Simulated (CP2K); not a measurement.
The system is NiMoIrPdW.

```
Ni Mo Pd Ir W
1.0
     2.76078    0.00000    0.00000
    -1.38039    2.39090    0.00000
     0.00000    0.00000   11.34051
Ni Mo Pd Ir W
1 1 1 1 1
Direct
  0.00000 0.00000 0.70917
  0.66667 0.33333 0.29425
  0.66667 0.33333 0.89901
  0.00000 0.00000 0.10604
  0.66667 0.33333 0.52921
```

The cell was built by a generator and needn't be a form met in nature.

Base run:

- Program: CP2K 2026.2
- Functional: PBEsol
- Potentials or basis: GTH_POTENTIALS Ni GTH-PBE-q18, Pd GTH-PBE-q18, Ir GTH-PBE-q17, W GTH-PBE-q14; POTENTIAL_UZH Mo GTH-PBE-q14; TZVP-MOLOPT-SR-GTH, TZVP-MOLOPT-PBE-GTH basis
- Density cutoff: 13606 eV
- k mesh: 11 × 11 × 3
- Occupations: fermi-dirac, width 0.05 eV
- Spin: collinear spin, ferromagnetic start
- Starting moments: [1.0, 1.0, 0.0, 0.6, 0.0] μB

Its results: pressure -8.6 GPa; largest force 0.227 eV/Å.

Problem. The run is repeated on the same cell with these changes: functional from PBEsol to LDA. What comes out?

Solution. Pressure -13.2 GPa; largest force 0.297 eV/Å.

LDA binds more tightly than PBEsol, so the same cell stands under less pressure.

Caveats: the potentials were made for another functional, which shifts forces and pressure; the basis of atomic orbitals isn't converged, which shifts pressures, moduli and gaps.

Wall times with 5 atoms in the input: LDA band structure, 18 min; PBEsol band structure, 20 min. They ran on 4 MPI ranks of Arm Neoverse N1. Launch command: `OMP_NUM_THREADS=1 mpirun -n 4 cp2k.psmp -i nimoirpdw_bands.inp -o nimoirpdw_bands.out`. This isn't a like-for-like benchmark. The hosts were shared with other jobs, which can slow a run.
